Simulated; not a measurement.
# GdB2 (AlB2 type): the equilibrium volume, part 2 of 3

Aim: the volume at which the pressure of GdB2 (AlB2 type) vanishes.

DFT r²SCAN, scalar-relativistic, plane waves, PAW (the target; the first runs use scalar-relativistic PBE). The steps go on from the part before.

### Step 3. First run at r²SCAN

The input, input.yaml:

```yaml
crystal:
  lattice:
    - [3.293287705, 0.0, 0.0]
    - [-1.6466438525, 2.8520708145, 0.0]
    - [0.0, 0.0, 3.9484043728]
  atoms:
    - { symbol: Gd, position: [0.0, 0.0, 0.0], spin: 7.0 }
    - { symbol: B, position: [0.3333333333, 0.6666666667, 0.5] }
    - { symbol: B, position: [0.6666666667, 0.3333333333, 0.5] }
basis:
  ecutwfc: 500
  ecutrho_ratio: 4
kpoints:
  mp_grid: { grid: [12, 12, 8] }
hamiltonian:
  xc: r2scan
scf:
  occupations: { method: gaussian, width: 0.05 }
output:
  forces: true
  stress: true
  eigenvalues: true
  populations: true
magnetization:
  spin_polarized: true
relax:
  f_tol: 0.02
  max_steps: 40
  cell: { stress_tol: 0.2, fix: [volume] }
```

On the command line:

```bash
$ dft run input.yaml --threads 2 --pin off --max-ram 3072MiB --backend cpu --events-out ev --progress --plain --runs-dir out
```

Log:

```text
Warning: RAYON_NUM_THREADS=2 ignored (pool sized by the plan → 2); use --threads N
Gd: projections on atomic orbitals take those of the free atom [Kr 4d10] 4f7 5s2 5p6 5d1 6s2, of charge +0.00 (hamiltonian.pseudopotentials.projection_atoms); the dataset's partial waves leave at most 2.5e-4 of an orbital's norm unspanned inside its sphere
Engine: dft, x86_64-unknown-linux-gnu
Pseudopotentials: kind: paw
Pseudopotential: Gd, paw, valence charge 18, recommended cutoff 500 eV (meta_gga), Gd.paw
Pseudopotential: B, paw, valence charge 3, recommended cutoff 500 eV (meta_gga), B.paw
Functional definition: r2SCAN
  parameter k0 = 0.174
  parameter k1 = 0.065
  parameter a1 = 4.9479
  exchange = r2scan_x(k0 = k0, k1 = k1, a1 = a1)
  correlation = r2scan_c
Crystal: 3 atoms, lattice volume = 37.086 Å³
Basis set: ecut = 500 eV, 927 PW (Γ), exchange–correlation on 100×100×120 points (64 copies of the dense FFT grid, shifted against one another)
Bands: 20, of which v1, the nominal top of the filled ones, is band 12 counted from 1 (11 counted from 0)
Symmetry: 24 space group operations
Space group: P6/mmm (ITA 191), of the structure as read, at distance tolerance 3.3e-5 Å
Magnetic group: BNS 191.233 (UNI 1463), of the structure as read, at distance tolerance 3.3e-5 Å
k-points: 95 of 1152
Non-local potential: Gd, projectors of the file, l = 0: 3, l = 1: 2, l = 2: 2, l = 3: 3
Non-local potential: B, projectors of the file, l = 0: 2, l = 1: 2, l = 2: 1
PAW form: soft (Blöchl's): semilocal exchange-correlation on the pseudo side does not see the compensation charge
PAW frozen core: Gd, regenerated for the run's functional (the file was generated under x = pbe(κ = 0.804, μ = 0.2195149727645171), c = pbe(β = 0.06672455060314922))
PAW frozen core: B, regenerated for the run's functional (the file was generated under x = pbe(κ = 0.804, μ = 0.2195149727645171), c = pbe(β = 0.06672455060314922))
PAW one-centre angular grid: Gd, 2702 points (default); XC on 224 Gauss nodes
PAW one-centre angular grid: B, 302 points (default); XC on 160 Gauss nodes
Initial density: superposition of atomic densities (chi_scale 0.1, normalization cell, long waves kept (reshape's long-wave potential 0.00 eV rms))
Starting moments: Σ|m| = 7 μB on 1 of 3 sites
Initial wavefunctions: pseudopotential atomic-orbital guess
Functional: x = r2scan, c = r2scan; τ floored in thin density (d = 2e-4 eV/Å³)
SCF iter   1: F=—  HF=-9660.587844 eV  |F-HF|=—  |Δ(HF+E_count)|=         —  Δρ=6.71e-2 (↑2.51e-2 ↓6.71e-2)  dr2=3.72e0  dr2_τ=8.08e-2  dr2_m=2.79e-1  M=7.149 μB ∫|m|=7.186 μB  β_m=1.00  ethr=3.10e-3  ⟨swp⟩=5.9  Hψ=17416  notcnv=0
Mixer restart at iter 1: flushing history
preconditioner: auto → none  [metal: Δε(μ)=0.014 eV  Ē_g=12.675 eV  σ=0.050 eV  W_gap=0.15  n_scr=8 (ndim 8)  ℏωp=28.6 eV  f_vac=0.000  D(μ)=1.45/eV (n_scr^D=8)  sad-step TF]
SCF iter   2: F=—  HF=-9660.965160 eV  |F-HF|=—  |Δ(HF+E_count)|=   3.77e-1  Δρ=3.54e-2 (↑2.55e-2 ↓3.54e-2)  dr2=2.11e0  dr2_τ=4.29e-3  dr2_m=1.75e-2  M=7.175 μB ∫|m|=7.243 μB  β_m=1.00  ethr=3.10e-3  ⟨swp⟩=2.7  Hψ=8776  notcnv=0  defer=257  κ⁻¹=1.0e0(r=1)
SCF iter   3: F=—  HF=-9660.871339 eV  |F-HF|=—  |Δ(HF+E_count)|=   9.38e-2  Δρ=1.15e-2 (↑1.15e-2 ↓8.18e-3)  dr2=6.28e-2  dr2_τ=4.75e-3  dr2_m=1.19e-2  M=7.297 μB ∫|m|=7.397 μB  β_m=1.00  ethr=3.10e-3  ⟨swp⟩=3.6  Hψ=9149  notcnv=0  defer=256  κ⁻¹=7.9e-2(r=2)
SCF iter   4: F=—  HF=-9660.886591 eV  |F-HF|=—  |Δ(HF+E_count)|=   1.53e-2  Δρ=6.06e-3 (↑6.06e-3 ↓5.33e-3)  dr2=2.10e-2  dr2_τ=3.83e-4  dr2_m=1.04e-3  M=7.371 μB ∫|m|=7.469 μB  β_m=1.00  ethr=2.62e-4  ⟨swp⟩=2.2  Hψ=8809  notcnv=0  defer=310  κ⁻¹=5.0e-3(r=3)
SCF iter   5: F=—  HF=-9660.896818 eV  |F-HF|=—  |Δ(HF+E_count)|=   1.02e-2  Δρ=2.05e-3 (↑2.05e-3 ↓1.96e-3)  dr2=2.78e-3  dr2_τ=3.31e-5  dr2_m=6.55e-6  M=7.435 μB ∫|m|=7.538 μB  β_m=1.00  ethr=8.77e-5  ⟨swp⟩=2.1  Hψ=7416  notcnv=0  defer=309  κ⁻¹=8.1e-4(r=4)
SCF iter   6: F=—  HF=-9660.898413 eV  |F-HF|=—  |Δ(HF+E_count)|=   1.60e-3  Δρ=8.65e-4 (↑8.65e-4 ↓4.71e-4)  dr2=2.84e-4  dr2_τ=7.74e-6  dr2_m=4.17e-5  M=7.444 μB ∫|m|=7.549 μB  β_m=1.00  ethr=1.16e-5  ⟨swp⟩=2.0  Hψ=7090  notcnv=0  defer=308  κ⁻¹=1.1e-4(r=5)
SCF iter   7: F=—  HF=-9660.898480 eV  |F-HF|=—  |Δ(HF+E_count)|=   6.62e-5  Δρ=5.24e-4 (↑5.24e-4 ↓4.33e-4)  dr2=1.41e-4  dr2_τ=3.72e-6  dr2_m=2.98e-6  M=7.436 μB ∫|m|=7.541 μB  β_m=1.00  ethr=1.18e-6  ⟨swp⟩=2.4  Hψ=6172  notcnv=0  defer=307  κ⁻¹=1.7e-5(r=6)
SCF iter   8: F=—  HF=-9660.898778 eV  |F-HF|=—  |Δ(HF+E_count)|=   2.98e-4  Δρ=1.92e-4 (↑1.92e-4 ↓9.54e-5)  dr2=1.75e-5  dr2_τ=2.38e-7  dr2_m=9.78e-7  M=7.431 μB ∫|m|=7.537 μB  β_m=1.00  ethr=5.88e-7  ⟨swp⟩=2.0  Hψ=6795  notcnv=0  defer=307  κ⁻¹=1.8e-6(r=7)
SCF iter   9: F=—  HF=-9660.898791 eV  |F-HF|=—  |Δ(HF+E_count)|=   1.38e-5  Δρ=9.57e-5 (↑9.57e-5 ↓3.48e-5)  dr2=3.91e-6  dr2_τ=7.24e-8  dr2_m=4.16e-7  M=7.430 μB ∫|m|=7.536 μB  β_m=1.00  ethr=7.30e-8  ⟨swp⟩=2.1  Hψ=5936  notcnv=0  defer=307  κ⁻¹=3.3e-7(r=8)
SCF iter  10: F=—  HF=-9660.898788 eV  |F-HF|=—  |Δ(HF+E_count)|=   3.39e-6  Δρ=1.78e-5 (↑1.78e-5 ↓1.32e-5)  dr2=1.65e-7  dr2_τ=8.05e-9  dr2_m=9.22e-9  M=7.430 μB ∫|m|=7.536 μB  β_m=1.00  ethr=1.63e-8  ⟨swp⟩=2.0  Hψ=6025  notcnv=0  defer=307  κ⁻¹=2.9e-8(r=8)
SCF iter  11: F=—  HF=-9660.898789 eV  |F-HF|=—  |Δ(HF+E_count)|=   7.82e-7  Δρ=6.09e-6 (↑5.89e-6 ↓6.09e-6)  dr2=1.07e-8  dr2_τ=1.28e-9  dr2_m=3.21e-10  M=7.430 μB ∫|m|=7.536 μB  β_m=1.00  ethr=6.89e-10  ⟨swp⟩=2.0  Hψ=6045  notcnv=0  defer=307  κ⁻¹=2.5e-7(r=8)
SCF iter  12: F=—  HF=-9660.898789 eV  |F-HF|=—  |Δ(HF+E_count)|=   2.74e-7  Δρ=2.27e-6 (↑2.27e-6 ↓1.90e-6)  dr2=1.24e-9  dr2_τ=1.58e-10  dr2_m=1.08e-10  M=7.430 μB ∫|m|=7.536 μB  β_m=1.00  ethr=4.48e-11  ⟨swp⟩=2.0  Hψ=6080  notcnv=0  defer=307  κ⁻¹=8.8e-8(r=8)
SCF iter  13: F=-9660.898789 eV  HF=-9660.898789 eV  |F-HF|=2.86e-9  |Δ(HF+E_count)|=   9.84e-8  Δρ=1.67e-6 (↑1.65e-6 ↓1.67e-6)  dr2=3.55e-9  dr2_τ=1.97e-11  dr2_m=3.78e-11  M=7.430 μB ∫|m|=7.536 μB  ethr=5.18e-12  ⟨swp⟩=5.7  Hψ=15039  notcnv=0
SCF 1 converged in 13 iterations: F = -9660.898789 eV  dr2 = 3.55e-9
relax step   1: F+E_penalty+E_count = -9660.89878915 eV  Δ(F+E_penalty+E_count) = +0.000e0 eV  max|allowed force component| = 3.701e-16 eV/Å  Δτ_max = 0.0000 Å  P = +1.052 GPa  Ω = 37.086 Å³  fix = [volume]  reactions: volume +1.052 GPa  (13 SCF iters, dr2 threshold 1.00e-7 eV, accepted)
Basis set: ecut = 500 eV, 921 PW (Γ), exchange–correlation on 100×100×120 points (64 copies of the dense FFT grid, shifted against one another)
Initial density: handed on by an earlier stage of this run
Starting moments: Σ|m| = 7 μB on 1 of 3 sites; this step starts from the density that it was given
Initial wavefunctions: those handed on with the density
iter 1 solved again at ethr=6.72e-7 eV; its pass at ethr=3.10e-3 eV (dr2=1.61e-4 eV) is discarded
SCF iter   1: F=—  HF=-9660.897712 eV  |F-HF|=—  |Δ(HF+E_count)|=         —  Δρ=1.85e-3 (↑1.33e-3 ↓1.85e-3)  dr2=1.80e-4  dr2_τ=2.54e-4  dr2_m=7.99e-4  M=7.444 μB ∫|m|=7.549 μB  β_m=1.00  ethr=6.72e-7  ⟨swp⟩=3.1  Hψ=23791  notcnv=0
preconditioner: auto → none  [metal: Δε(μ)=0.004 eV  Ē_g=13.059 eV  σ=0.050 eV  W_gap=0.04  n_scr=8 (ndim 8)  ℏωp=28.6 eV  f_vac=0.000  D(μ)=1.27/eV (n_scr^D=8)]
SCF iter   2: F=—  HF=-9660.899567 eV  |F-HF|=—  |Δ(HF+E_count)|=   1.86e-3  Δρ=4.75e-4 (↑2.60e-4 ↓4.75e-4)  dr2=5.95e-5  dr2_τ=2.76e-6  dr2_m=2.10e-5  M=7.448 μB ∫|m|=7.553 μB  β_m=1.00  ethr=6.72e-7  ⟨swp⟩=2.0  Hψ=6047  notcnv=0  κ⁻¹=1.0e0(r=1)
SCF iter   3: F=—  HF=-9660.899615 eV  |F-HF|=—  |Δ(HF+E_count)|=   4.76e-5  Δρ=2.06e-4 (↑1.83e-4 ↓2.06e-4)  dr2=2.54e-5  dr2_τ=3.19e-7  dr2_m=3.07e-7  M=7.451 μB ∫|m|=7.555 μB  β_m=1.00  ethr=2.48e-7  ⟨swp⟩=2.1  Hψ=5840  notcnv=0  κ⁻¹=1.7e-2(r=2)
SCF iter   4: F=—  HF=-9660.899620 eV  |F-HF|=—  |Δ(HF+E_count)|=   4.97e-6  Δρ=1.01e-4 (↑1.01e-4 ↓8.75e-5)  dr2=5.69e-6  dr2_τ=1.10e-7  dr2_m=7.06e-8  M=7.452 μB ∫|m|=7.556 μB  β_m=1.00  ethr=1.06e-7  ⟨swp⟩=1.6  Hψ=4242  notcnv=0  κ⁻¹=4.0e-3(r=3)
SCF iter   5: F=—  HF=-9660.899621 eV  |F-HF|=—  |Δ(HF+E_count)|=   9.05e-7  Δρ=1.54e-5 (↑1.54e-5 ↓1.15e-5)  dr2=9.94e-8  dr2_τ=2.14e-9  dr2_m=2.09e-8  M=7.453 μB ∫|m|=7.557 μB  β_m=1.00  ethr=2.37e-8  ⟨swp⟩=2.8  Hψ=5852  notcnv=0  κ⁻¹=1.5e-4(r=4)
SCF iter   6: F=-9660.899621 eV  HF=-9660.899621 eV  |F-HF|=1.33e-8  |Δ(HF+E_count)|=   1.56e-7  Δρ=6.23e-6 (↑6.23e-6 ↓5.44e-6)  dr2=1.65e-8  dr2_τ=4.22e-10  dr2_m=2.98e-9  M=7.453 μB ∫|m|=7.557 μB  ethr=4.14e-10  ⟨swp⟩=2.3  Hψ=12876  notcnv=0
SCF 2 converged in 6 iterations: F = -9660.899621 eV  dr2 = 1.65e-8
relax step   2: F+E_penalty+E_count = -9660.89962107 eV  Δ(F+E_penalty+E_count) = -8.319e-4 eV  max|allowed force component| = 6.291e-16 eV/Å  Δτ_max = 0.0000 Å  P = +0.953 GPa  Ω = 37.086 Å³  energy of the carried Pulay correction = -1.218e-5 eV  fix = [volume]  reactions: volume +0.953 GPa  (6 SCF iters, dr2 threshold 3.00e-7 eV, accepted)
iter 1 solved again at ethr=5.82e-8 eV; its pass at ethr=3.10e-3 eV (dr2=1.40e-5 eV) is discarded
SCF iter   1: F=—  HF=-9660.899644 eV  |F-HF|=—  |Δ(HF+E_count)|=         —  Δρ=5.43e-4 (↑3.97e-4 ↓5.43e-4)  dr2=1.55e-5  dr2_τ=2.26e-5  dr2_m=7.03e-5  M=7.449 μB ∫|m|=7.553 μB  β_m=1.00  ethr=5.82e-8  ⟨swp⟩=3.0  Hψ=23132  notcnv=0
preconditioner: auto → none  [metal: Δε(μ)=0.033 eV  Ē_g=13.058 eV  σ=0.050 eV  W_gap=0.33  n_scr=8 (ndim 8)  ℏωp=28.6 eV  f_vac=0.000  D(μ)=1.29/eV (n_scr^D=8)]
SCF iter   2: F=—  HF=-9660.899808 eV  |F-HF|=—  |Δ(HF+E_count)|=   1.64e-4  Δρ=1.37e-4 (↑7.49e-5 ↓1.37e-4)  dr2=4.97e-6  dr2_τ=2.39e-7  dr2_m=1.83e-6  M=7.448 μB ∫|m|=7.552 μB  β_m=1.00  ethr=5.82e-8  ⟨swp⟩=2.0  Hψ=6046  notcnv=0  κ⁻¹=1.0e0(r=1)
SCF iter   3: F=—  HF=-9660.899812 eV  |F-HF|=—  |Δ(HF+E_count)|=   4.00e-6  Δρ=5.86e-5 (↑5.19e-5 ↓5.86e-5)  dr2=2.11e-6  dr2_τ=2.67e-8  dr2_m=2.47e-8  M=7.447 μB ∫|m|=7.551 μB  β_m=1.00  ethr=2.07e-8  ⟨swp⟩=2.1  Hψ=5848  notcnv=0  κ⁻¹=1.6e-2(r=2)
SCF iter   4: F=—  HF=-9660.899812 eV  |F-HF|=—  |Δ(HF+E_count)|=   3.37e-7  Δρ=2.86e-5 (↑2.86e-5 ↓2.42e-5)  dr2=4.50e-7  dr2_τ=8.53e-9  dr2_m=6.72e-9  M=7.447 μB ∫|m|=7.551 μB  β_m=1.00  ethr=8.80e-9  ⟨swp⟩=1.7  Hψ=4352  notcnv=0  κ⁻¹=3.6e-3(r=3)
SCF iter   5: F=-9660.899812 eV  HF=-9660.899812 eV  |F-HF|=2.55e-9  |Δ(HF+E_count)|=   4.44e-8  Δρ=4.57e-6 (↑4.57e-6 ↓3.66e-6)  dr2=1.10e-8  dr2_τ=1.86e-10  dr2_m=1.40e-9  M=7.447 μB ∫|m|=7.551 μB  ethr=1.25e-9  ⟨swp⟩=4.9  Hψ=14555  notcnv=0
SCF 3 converged in 5 iterations: F = -9660.899812 eV  dr2 = 1.10e-8
relax step   3: F+E_penalty+E_count = -9660.89981212 eV  Δ(F+E_penalty+E_count) = -1.910e-4 eV  max|allowed force component| = 5.058e-16 eV/Å  Δτ_max = 0.0000 Å  P = +0.980 GPa  Ω = 37.086 Å³  energy of the carried Pulay correction = -8.548e-6 eV  fix = [volume]  reactions: volume +0.980 GPa  (5 SCF iters, dr2 threshold 3.00e-7 eV, accepted)
Basis set: ecut = 500 eV, 921 PW (Γ), exchange–correlation on 96×96×120 points (64 copies of the dense FFT grid, shifted against one another)
Initial wavefunctions: pseudopotential atomic-orbital guess (no wavefunctions were taken with the density)
iter 1 solved again at ethr=9.48e-9 eV; its pass at ethr=3.10e-3 eV (dr2=2.28e-6 eV) is discarded
SCF iter   1: F=—  HF=-9660.899823 eV  |F-HF|=—  |Δ(HF+E_count)|=         —  Δρ=8.37e-6 (↑6.03e-6 ↓8.37e-6)  dr2=1.66e-8  dr2_τ=1.45e-8  dr2_m=3.10e-9  M=7.447 μB ∫|m|=7.551 μB  β_m=1.00  ethr=9.48e-9  ⟨swp⟩=4.1  Hψ=29849  notcnv=0
preconditioner: auto → none  [metal: Δε(μ)=0.003 eV  Ē_g=13.061 eV  σ=0.050 eV  W_gap=0.04  n_scr=8 (ndim 8)  ℏωp=28.6 eV  f_vac=0.000  D(μ)=1.28/eV (n_scr^D=8)]
SCF iter   2: F=—  HF=-9660.899823 eV  |F-HF|=—  |Δ(HF+E_count)|=   1.98e-7  Δρ=4.69e-6 (↑4.69e-6 ↓4.59e-6)  dr2=6.33e-9  dr2_τ=1.83e-9  dr2_m=3.84e-10  M=7.447 μB ∫|m|=7.551 μB  β_m=1.00  ethr=6.92e-11  ⟨swp⟩=2.3  Hψ=6376  notcnv=0  κ⁻¹=1.0e0(r=1)
SCF iter   3: F=—  HF=-9660.899823 eV  |F-HF|=—  |Δ(HF+E_count)|=   1.29e-8  Δρ=2.59e-6 (↑2.59e-6 ↓2.45e-6)  dr2=1.53e-9  dr2_τ=5.95e-10  dr2_m=7.43e-11  M=7.447 μB ∫|m|=7.551 μB  β_m=1.00  ethr=2.64e-11  ⟨swp⟩=2.2  Hψ=5906  notcnv=0  κ⁻¹=1.5e-1(r=2)
SCF iter   4: F=—  HF=-9660.899823 eV  |F-HF|=—  |Δ(HF+E_count)|=   5.30e-9  Δρ=1.06e-6 (↑1.01e-6 ↓1.06e-6)  dr2=2.30e-10  dr2_τ=1.04e-10  dr2_m=5.16e-12  M=7.447 μB ∫|m|=7.551 μB  β_m=1.00  ethr=6.36e-12  ⟨swp⟩=2.0  Hψ=5837  notcnv=0  κ⁻¹=2.9e-2(r=3)
SCF iter   5: F=-9660.899823 eV  HF=-9660.899823 eV  |F-HF|=1.66e-10  |Δ(HF+E_count)|=   1.10e-9  Δρ=4.87e-7 (↑4.38e-7 ↓4.87e-7)  dr2=7.07e-11  dr2_τ=1.65e-11  dr2_m=2.67e-12  M=7.447 μB ∫|m|=7.551 μB  ethr=1.00e-12  ⟨swp⟩=2.5  Hψ=13029  notcnv=0
SCF 4 converged in 5 iterations: F = -9660.899823 eV  dr2 = 7.07e-11
relax step   4: F+E_penalty+E_count = -9660.89982276 eV  Δ(F+E_penalty+E_count) = -1.064e-5 eV  max|allowed force component| = 5.921e-16 eV/Å  Δτ_max = 0.0000 Å  P = +0.979 GPa  Ω = 37.086 Å³  fix = [volume]  reactions: volume +0.979 GPa  stress off target by 8.88e-4 GPa on what of the cell is left free  SCF on the basis re-selected at this cell (its energy is not comparable with the rows above)  (5 SCF iters)
basis re-selected at this cell: Δ(F+E_penalty+E_count) = -1.064e-5 eV, ΔP = -0.001 GPa vs the last step (what re-selecting the basis moved, of the pressure what is left beyond the Pulay correction that the steps carried, after the strain that the cell walked since its last selection, with what the two solves' SCF thresholds leave and, on support functions, any second-order correction that the steps lacked; it is no measure of the basis error at this ecutwfc). The dense FFT grid was sized anew with the basis: this SCF ran on 24×24×30 points, the steps before it on 25×25×30, so part of this shift can come from that change (see relax.cell in the input reference). This SCF's stress stands 8.88e-4 GPa from its target on what of the cell is left free (relax.cell.stress_tol is 2.00e-1 GPa) and its largest allowed force component is 5.92e-16 eV/Å (relax.f_tol is 2.00e-2 eV/Å): within both
SCF converged after 5 iterations
Stability not checked: this state was not tested for a lower state beside it, because the mixer in use, unlike msr1, does not test its closes by its own steps (another_mixer; see scf.mixing.algorithm and scf.lower_state_search)
Magnetization: 7.4469 μB (15.7235 up, 8.2765 down)
Absolute magnetization: 7.5508 μB (∫|ρ↑−ρ↓|, with the PAW one-centre terms)
Spin contamination: 0.0356 ħ² per cell (⟨S²⟩ above its minimum at these occupations)
Per-site moments (μB) at R_I (Å): [(7.108851987667996, 1.1322503708692413), (-0.01815644481314493, 0.7823303235577438), (-0.018156444813144948, 0.7823303235577438)]
Free energy (F): -9660.899823 eV
Harris-Foulkes:  -9660.899823 eV  (|F-HF|=1.66e-10)
Internal energy: -9660.898224 eV  (E = F + TS)
E sigma→0 (E₀):  -9660.899024 eV
Entropy (-TS):   -0.001598 eV (-0.533 meV/atom)
Fermi energy:    14.369721 eV
--- Per-component energies (eV) ---
  E_band       = 64.587140
  E_kinetic    = 503.911242
  E_local      = -1917.241674  (includes V_loc(G=0)·N_el)
  E_nonlocal   = 302.838062
  E_hartree    = 811.763587
  E_xc         = -291.234142
  E_vxc        = -368.989080  (∫ρ·V_xc dr)
  E_paw        = -6626.218661  (= ΣΔE_a)
  E_vpaw       = -98.468622  (= ΣTr[D̂ρ^β])
  E_aug_tail   = -0.000003  (compensation charges beyond the density's cutoff)
  E_vtau       = 19.009803  (kinetic-family band-sum trace: ∫τ·v_τ [+ j·A + Jᵃ·Aᵃ] dr)
  E_ewald      = -2445.019076
  E_core_change = 0.302441  (= ΣΔE_core)
  E_smearing   = -0.001598  (= −TS)
  E_closure    = -0.000000  (closes the sum)
  Σ components = -9660.899823   (vs F -9660.899823, Δ=0.00e0)
--- Forces (eV/Å), atoms counted from 1 ---
  atom   1  Gd     0.00000000    -0.00000000     0.00000000
  atom   2  B      0.00000000    -0.00000000    -0.00000000
  atom   3  B     -0.00000000     0.00000000     0.00000000
  max |Σ_I F_I| component: 9.86e-32 eV/Å
--- Stress (GPa, compression-positive) ---
        0.979449       0.000000       0.000000
       -0.000000       0.979449      -0.000000
        0.000000      -0.000000       0.978117
  P = ⅓ Tr σ = 0.9790 GPa (9.790 kbar)
--- Band table (eV; the first three rows and the last of 190) ---
  k-point 0 ↑: bands = ["-31.3736", "-8.2115", "-7.6119", "-7.6119", "2.8755", "10.0483", "10.1094", "10.2691", "10.2691", "10.3158", "10.3158", "10.4083", "12.8366", "13.1427", "13.6118", "13.6118", "19.3969", "19.3969", "20.1540", "20.2490"]
  k-point 1 ↑: bands = ["-31.3724", "-8.2606", "-7.6095", "-7.6095", "3.0863", "10.0485", "10.0878", "10.2552", "10.2552", "10.3221", "10.3221", "10.4084", "11.7169", "13.7493", "13.7493", "14.2064", "19.0541", "19.0541", "19.1930", "19.1930"]
  k-point 2 ↑: bands = ["-31.3694", "-8.3756", "-7.6037", "-7.6037", "3.6479", "9.9233", "10.0489", "10.2236", "10.2236", "10.3376", "10.3376", "10.4084", "10.5896", "14.1377", "14.1377", "15.3226", "18.1326", "18.1326", "18.2282", "18.2282"]
  k-point 94 ↓: bands = ["-27.4598", "-5.9059", "-5.9059", "-5.5053", "6.9462", "6.9462", "11.2389", "14.3646", "14.3646", "17.0961", "17.3044", "17.3044", "17.4279", "17.4279", "17.4508", "17.5425", "21.5013", "22.8826", "22.8826", "23.4581"]
--- Relaxed structure (3 steps of the walk, 3 accepted, 1 SCFs on fresh bases) ---
  F+E_penalty+E_count = -9660.89982276 eV   max|allowed force component| = 5.921e-16 eV/Å   (the final SCF, on the basis selected at the relaxed cell)
  cell:  # Å, volume = 37.0861 Å³
    - [3.284935439281966, 0.0, 2.2189443691085927e-34]
    - [-1.642467719640983, 2.8448375402099773, -6.976874288616229e-35]
    - [2.6603474809346383e-34, 5.700744602002798e-35, 3.968508297594432]
  atoms:
    - { symbol: Gd, position: [4.580080524345254e-34, 4.3517673079479016e-34, 1.4456575472527609e-34] }
    - { symbol: B, position: [0.33333333333333326, 0.6666666666666665, 0.5] }
    - { symbol: B, position: [0.6666666666666666, 0.33333333333333326, 0.5] }
--- Löwdin populations: 3 sites ---
  site symbol       q [e]    m [muB]
     0     Gd     17.3921     7.4563
     1      B      3.2909    -0.0044
     2      B      3.2909    -0.0044
  spilling = 0.001088 (of n_electrons = 24.000000)
```

It took 49 s on 2 threads of Intel Xeon Platinum 8175M at 2.50GHz (Skylake/Cascade Lake), shared host; peak memory 0.6 GiB.

How the relaxation went:

```
step  energy from step 1 (meV/atom)  largest force component (eV/Å)  pressure (GPa)  volume (Å³/atom)
   1                            0.0                           0.000            1.05            12.362
   2                           -0.3                           0.000            0.95            12.362
   3                           -0.3                           0.000            0.98            12.362
   4                           -0.3                           0.000            0.98            12.362
```

Step 1 is the start. Step 4 repeats the geometry before it on a plane-wave basis chosen anew for the final cell, which leaves the energy as it was.

Read off: volume 12.362 Å³/atom, pressure 0.98 GPa, no gap, moments in the atoms' spheres Gd 7.11 μB.

(Continued in part 3 of 3.)
